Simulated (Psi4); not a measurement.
# C2F6 (hexafluoroethane) at MP3/6-31G(d) (spherical functions), part 2 of 2

Psi4 1.11. Earlier steps stand in the parts before.

## Step 3: The triplet at the same level

Contents of c2f6.in:

```
memory 2200 mb

molecule {
  0 3
  F
  C 1 1.325084
  F 2 1.32509 1 109.13652
  F 2 1.325058 1 109.13688 3 119.19067
  C 2 1.549152 4 109.80657 1 -120.4058
  F 5 1.325081 2 109.80115 4 -179.72635
  F 5 1.325069 6 109.13764 2 -120.40489
  F 5 1.325074 7 109.13672 6 119.18999
  symmetry c1
}

set basis 6-31G*
set reference uhf
set puream true
set e_convergence 1e-09
set d_convergence 1e-08
set scf_type pk
set num_frozen_docc 8
set maxiter 100
set mp_type conv

energy('mp3')
print_variables()
```

Run with:

```bash
psi4 -n 1 c2f6.in c2f6.out
```

c2f6.out:

```text
Psi4 1.11 release

   => Loading Basis Set <=

    Name: 6-31G*
    Role: ORBITAL
    Keyword: BASIS

         ---------------------------------------------------------
                                   SCF
                              UHF Reference
                        1 Threads,   2098 MiB Core
         ---------------------------------------------------------

  ==> Geometry <==

    Molecular point group: c1
    Full point group: C1

    Geometry (in Angstrom), charge = 0, multiplicity = 3:

       Center              X                  Y                   Z               Mass
    ------------   -----------------  -----------------  -----------------  -----------------
         F            0.628580990140    -0.368779520820    -1.587486978773    18.998403162730
         C            0.628580990140    -0.368779520820    -0.262402978773    12.000000000000
         F            0.628580990140    -1.620645250707     0.171988207181    18.998403162730
[... 4 lines of this table left out ...]
         F           -0.631673765655     1.618968294402    -0.176803886290    18.998403162730

  Running in c1 symmetry.

  Rotational constants: A =      0.09515  B =      0.06161  C =      0.06161 [cm^-1]
  Rotational constants: A =   2852.44331  B =   1846.97143  C =   1846.97033 [MHz]
  Nuclear repulsion =  464.042403144089917

  Charge       = 0
  Multiplicity = 3
  Electrons    = 66
  Nalpha       = 34
  Nbeta        = 32

  ==> Algorithm <==

  SCF Algorithm Type is PK.
  DIIS enabled.
  MOM disabled.
  Fractional occupation disabled.
  Guess Type is SAD.
  Energy threshold   = 1.00e-09
  Density threshold  = 1.00e-08
  Integral threshold = 1.00e-12

  ==> Primary Basis <==

  Basis Set: 6-31G*
    Blend: 6-31G*
    Number of shells: 48
    Number of basis functions: 112
    Number of Cartesian functions: 120
    Spherical Harmonics?: true
    Max angular momentum: 2

  ==> Integral Setup <==

  Using in-core PK algorithm.
   Calculation information:
      Number of atoms:                   8
      Number of AO shells:              48
      Number of primitives:            120
      Number of atomic orbitals:       120
      Number of basis functions:       112

      Integral cutoff                 1.00e-12
      Number of threads:                 1

  Performing in-core PK
  Using 40049912 doubles for integral storage.
  We computed 587802 shell quartets total.
  Whereas there are 692076 unique shell quartets.

  ==> DiskJK: Disk-Based J/K Matrices <==

    J tasked:                  Yes
    K tasked:                  Yes
    wK tasked:                  No
    Memory [MiB]:             1573
    Schwarz Cutoff:          1E-12

  Minimum eigenvalue in the overlap matrix is 3.7024071977E-03.
  Reciprocal condition number of the overlap matrix is 8.6776876854E-04.
    Using symmetric orthogonalization.

  ==> Pre-Iterations <==

  SCF Guess: Superposition of Atomic Densities via on-the-fly atomic UHF (no occupation information).

   -------------------------
    Irrep   Nso     Nmo
   -------------------------
     A        112     112
   -------------------------
    Total     112     112
   -------------------------

  ==> Iterations <==

                        Total Energy        Delta E     RMS |[F,P]|

   @UHF iter SAD:  -671.67822839959183   -6.71678e+02   0.00000e+00
   @UHF iter   1:  -671.69824092860313   -2.00125e-02   6.23686e-03 ADIIS/DIIS
   @UHF iter   2:  -671.81682391652134   -1.18583e-01   4.19122e-03 ADIIS/DIIS
   @UHF iter   3:  -671.89162984451593   -7.48059e-02   5.92218e-04 ADIIS/DIIS
   @UHF iter   4:  -671.89493000131233   -3.30016e-03   1.86888e-04 ADIIS/DIIS
   @UHF iter   5:  -671.89552516115941   -5.95160e-04   7.62072e-05 DIIS
   @UHF iter   6:  -671.89566171577053   -1.36555e-04   3.17980e-05 DIIS
   @UHF iter   7:  -671.89568671107963   -2.49953e-05   1.91325e-05 DIIS
   @UHF iter   8:  -671.89569601756739   -9.30649e-06   1.03593e-05 DIIS
   @UHF iter   9:  -671.89570048647010   -4.46890e-06   6.98413e-06 DIIS
[... 36 lines of further cycles ...]
   @UHF iter  46:  -671.89565026477408    4.01109e-06   3.81697e-06 DIIS
   @UHF iter  47:  -671.89564614875212    4.11602e-06   2.08497e-06 DIIS
   @UHF iter  48:  -671.89564584109564    3.07656e-07   1.88889e-06 DIIS
   @UHF iter  49:  -671.89564574461633    9.64793e-08   2.65585e-06 DIIS
   @UHF iter  50:  -671.89564575047916   -5.86283e-09   6.21556e-07 DIIS
   @UHF iter  51:  -671.89564575056147   -8.23093e-11   3.93671e-07 DIIS
   @UHF iter  52:  -671.89564575136683   -8.05358e-10   1.21657e-07 DIIS
   @UHF iter  53:  -671.89564575146790   -1.01068e-10   2.45789e-08 DIIS
   @UHF iter  54:  -671.89564575151769   -4.97948e-11   1.00756e-08 DIIS
   @UHF iter  55:  -671.89564575152565   -7.95808e-12   8.11024e-09 DIIS
  Energy and wave function converged.

  ==> Post-Iterations <==

   @Spin Contamination Metric:   1.694313649E-02
   @S^2 Expected:                2.000000000E+00
   @S^2 Observed:                2.016943136E+00
   @S   Expected:                1.000000000E+00
   @S   Observed:                1.000000000E+00

    Orbital Energies [Eh]
    ---------------------

    Alpha Occupied:

       1A    -26.392814     2A    -26.392804     3A    -26.378725
       4A    -26.378704     5A    -26.378686     6A    -26.378641
       7A    -11.568984     8A    -11.568231     9A     -1.801286
[... 7 lines of this table left out ...]
      31A     -0.691267    32A     -0.683875    33A     -0.651655
      34A     -0.109359

    Alpha Virtual:

[... 22 lines left out ...]
    Final Occupation by Irrep:
[... 6 lines left out ...]
  @UHF Final Energy:  -671.89564575152565
[... 3 lines left out ...]
    Nuclear Repulsion Energy =            464.0424031440899171
    One-Electron Energy =               -1859.4724387773796934
    Two-Electron Energy =                 723.5343898817640138
    Total Energy =                       -671.8956457515256488
[... 23 lines left out ...]
 Dipole X            :         -0.0000345            0.0000161           -0.0000184
 Dipole Y            :          0.0001911            0.0000193            0.0002104
 Dipole Z            :         -0.0000853            0.0000120           -0.0000733
[... 20 lines left out ...]
 OEINTS: Overlap, kinetic, potential, dipole, and quadrupole integrals
[... 12 lines left out ...]
  CCL_ENERGY                    => (empty)
[... 21 lines left out ...]
  DIE_IF_NOT_CONVERGED          => (empty)
[... 16 lines left out ...]
  E_CONVERGENCE                 => 1e-09           !
[... 14 lines left out ...]
  LS_THC_WEIGHTS_TOLERANCE      => (empty)
[... 1 line left out ...]
  MAX_MOGRAD_CONVERGENCE        => (empty)
[... 1 line left out ...]
  MBIS_D_CONVERGENCE            => (empty)
[... 30 lines left out ...]
  PCG_CONVERGENCE               => (empty)
[... 18 lines left out ...]
  RMS_MOGRAD_CONVERGENCE        => (empty)
  R_CONVERGENCE                 => (empty)
[... 8 lines left out ...]
  TPDM_ABCD_TYPE                => (empty)
  WFN                           => (empty)
  WFN_TYPE                      => OMP3            !
  WRITER_FILE_LABEL             => (empty)
  ZORA_BASIS_TOLERANCE          => (empty)
  ZORA_NR_DEBUG                 => (empty)
  ZORA_PRUNING_SCHEME           => (empty)
  ZORA_RADIAL_POINTS            => (empty)
  ZORA_SPHERICAL_POINTS         => (empty)

 ==============================================================================
 ==============================================================================
 ==============================================================================

                             MP3

 ==============================================================================
 ==============================================================================
 ==============================================================================

	MO spaces per irreps...

	IRREP   FC   AOCC  BOCC  AVIR    BVIR  FV
	==========================================
	   A     8    26    24    78     80     0
	==========================================

	Computing MP2 energy using SCF MOs (Canonical MP2)...
	==============================================================================
	Nuclear Repulsion Energy (a.u.)    :   464.04240314408992
	SCF Energy (a.u.)                  :  -671.89564575152565
	REF Energy (a.u.)                  :  -671.89564575152565
	Alpha-Alpha Contribution (a.u.)    :    -0.19128668235299
	Alpha-Beta Contribution (a.u.)     :    -0.91602111869874
	Beta-Beta Contribution (a.u.)      :    -0.18879980603893
	Scaled_SS Correlation Energy (a.u.):    -0.12669549613064
	Scaled_OS Correlation Energy (a.u.):    -1.09922534243849
	SCS-MP2 Total Energy (a.u.)        :  -673.12156659009474
	SOS-MP2 Total Energy (a.u.)        :  -673.08647320583407
	SCSN-MP2 Total Energy (a.u.)       :  -672.56459797109540
	SCS-MP2-VDW Total Energy (a.u.)    :  -673.25819602765603
	SOS-PI-MP2 Total Energy (a.u.)     :  -673.17807531770393
	MP2 Correlation Energy (a.u.)      :    -1.29610760709065
	MP2 Total Energy (a.u.)            :  -673.19175335861632
	==============================================================================

	Computing MP3 energy using SCF MOs (Canonical MP3)...
	==============================================================================
	Nuclear Repulsion Energy (a.u.)    :   464.04240314408992
	SCF Energy (a.u.)                  :  -671.89564575152565
	REF Energy (a.u.)                  :  -671.89564575152565
	Alpha-Alpha Contribution (a.u.)    :    -0.17239545254132
	Alpha-Beta Contribution (a.u.)     :    -0.93250305776127
	Beta-Beta Contribution (a.u.)      :    -0.16832000772678
	MP2.5 Correlation Energy (a.u.)    :    -1.28466306256001
	MP2.5 Total Energy (a.u.)          :  -673.18030881408572
	SCS-MP3 Total Energy (a.u.)        :  -673.11584431782944
	3rd Order Energy (a.u.)            :     0.02288908906132
	MP3 Correlation Energy (a.u.)      :    -1.27321851802937
	MP3 Total Energy (a.u.)            :  -673.16886426955500
	==============================================================================

	total time  =         34 seconds =       0.57 minutes

  Variable Map:
  ----------------------------------------------------------------------------
  "CURRENT CORRELATION ENERGY"             =>      -1.273218518029
  "CURRENT ENERGY"                         =>    -673.168864269555
  "CURRENT REFERENCE ENERGY"               =>    -671.895645751526
  "DD SOLVATION ENERGY"                    =>       0.000000000000
  "HF KINETIC ENERGY"                      =>     672.316450600340
  "HF POTENTIAL ENERGY"                    =>   -1344.212096351865
  "HF TOTAL ENERGY"                        =>    -671.895645751526
  "HF VIRIAL RATIO"                        =>       1.999374097051
  "MP2 CORRELATION ENERGY"                 =>      -1.296107607091
  "MP2 DOUBLES ENERGY"                     =>      -1.296107607091
  "MP2 OPPOSITE-SPIN CORRELATION ENERGY"   =>      -0.916021118699
  "MP2 SAME-SPIN CORRELATION ENERGY"       =>      -0.380086488392
  "MP2 SINGLES ENERGY"                     =>       0.000000000000
  "MP2 TOTAL ENERGY"                       =>    -673.191753358616
  "MP2.5 CORRELATION ENERGY"               =>      -1.284663062560
  "MP2.5 DOUBLES ENERGY"                   =>      -1.284663062560
  "MP2.5 OPPOSITE-SPIN CORRELATION ENERGY" =>      -0.924262088230
  "MP2.5 SAME-SPIN CORRELATION ENERGY"     =>      -0.360400974330
  "MP2.5 SINGLES ENERGY"                   =>       0.000000000000
  "MP2.5 TOTAL ENERGY"                     =>    -673.180308814086
  "MP3 CORRELATION ENERGY"                 =>      -1.273218518029
  "MP3 DOUBLES ENERGY"                     =>      -1.273218518029
  "MP3 OPPOSITE-SPIN CORRELATION ENERGY"   =>      -0.932503057761
  "MP3 SAME-SPIN CORRELATION ENERGY"       =>      -0.340715460268
  "MP3 SINGLES ENERGY"                     =>       0.000000000000
  "MP3 TOTAL ENERGY"                       =>    -673.168864269555
  "NUCLEAR REPULSION ENERGY"               =>     464.042403144090
  "ONE-ELECTRON ENERGY"                    =>   -1859.472438777380
  "PCM POLARIZATION ENERGY"                =>       0.000000000000
  "PE ENERGY"                              =>       0.000000000000
  "SCF ITERATION ENERGY"                   =>    -671.895645751526
  "SCF ITERATIONS"                         =>      55.000000000000
  "SCF TOTAL ENERGY"                       =>    -671.895645751526
  "SCS(N)-MP2 CORRELATION ENERGY"          =>      -0.668952219570
  "SCS(N)-MP2 TOTAL ENERGY"                =>    -672.564597971095
  "SCS-MP2 CORRELATION ENERGY"             =>      -1.225920838569
  "SCS-MP2 TOTAL ENERGY"                   =>    -673.121566590095
  "SCS-MP2-VDW CORRELATION ENERGY"         =>      -1.362550276130
  "SCS-MP2-VDW TOTAL ENERGY"               =>    -673.258196027656
  "SCS-MP3 CORRELATION ENERGY"             =>      -1.220198566304
  "SCS-MP3 TOTAL ENERGY"                   =>    -673.115844317829
  "SOS-MP2 CORRELATION ENERGY"             =>      -1.190827454308
  "SOS-MP2 TOTAL ENERGY"                   =>    -673.086473205834
  "SOS-PI-MP2 CORRELATION ENERGY"          =>      -1.282429566178
  "SOS-PI-MP2 TOTAL ENERGY"                =>    -673.178075317704
  "TWO-ELECTRON ENERGY"                    =>     723.534389881764

  Array Variable Map:
  ----------------------------------------------------------------------------
  "CURRENT DIPOLE"                         =>      -0.000018376117 ... -0.000073284792 1 by 3
  "SCF DIPOLE"                             =>      -0.000018376117 ... -0.000073284792 1 by 3
  "SCF TOTAL ENERGIES"                     =>    -671.678228399592 ... -671.895645751526 1 by 56

    Psi4 run time: 0:00:49.66
```

Wall time 52 s (1 thread of Intel Xeon Platinum 8259CL at 2.50GHz (Skylake/Cascade Lake), shared host); peak memory 1.1 GiB.

## Step 4: What came out

This closing draws on all 2 parts.

Level: MP3/6-31G* (spherical functions), 8 core orbitals frozen.

```
                                                           quantity          value
                                              singlet: total energy  -673.62504 Eh
                       singlet: HOMO energy (Hartree–Fock orbitals)      -15.91 eV
                       singlet: LUMO energy (Hartree–Fock orbitals)        7.97 eV
                     singlet: HOMO–LUMO gap (Hartree–Fock orbitals)       23.89 eV
               singlet: correlation energy (8 core orbitals frozen)    -1248.5 mEh
                                              triplet: total energy  -673.16886 Eh
triplet: HOMO energy (Hartree–Fock orbitals) (highest over α and β)       -2.98 eV
               triplet: correlation energy (8 core orbitals frozen)    -1273.2 mEh
                         triplet: ⟨S²⟩ of the reference determinant          2.017
                   vertical energy of the triplet above the singlet      12.413 eV
```

**Reading.** At this shape the triplet lies 12.41 eV (286 kcal/mol) above the singlet.
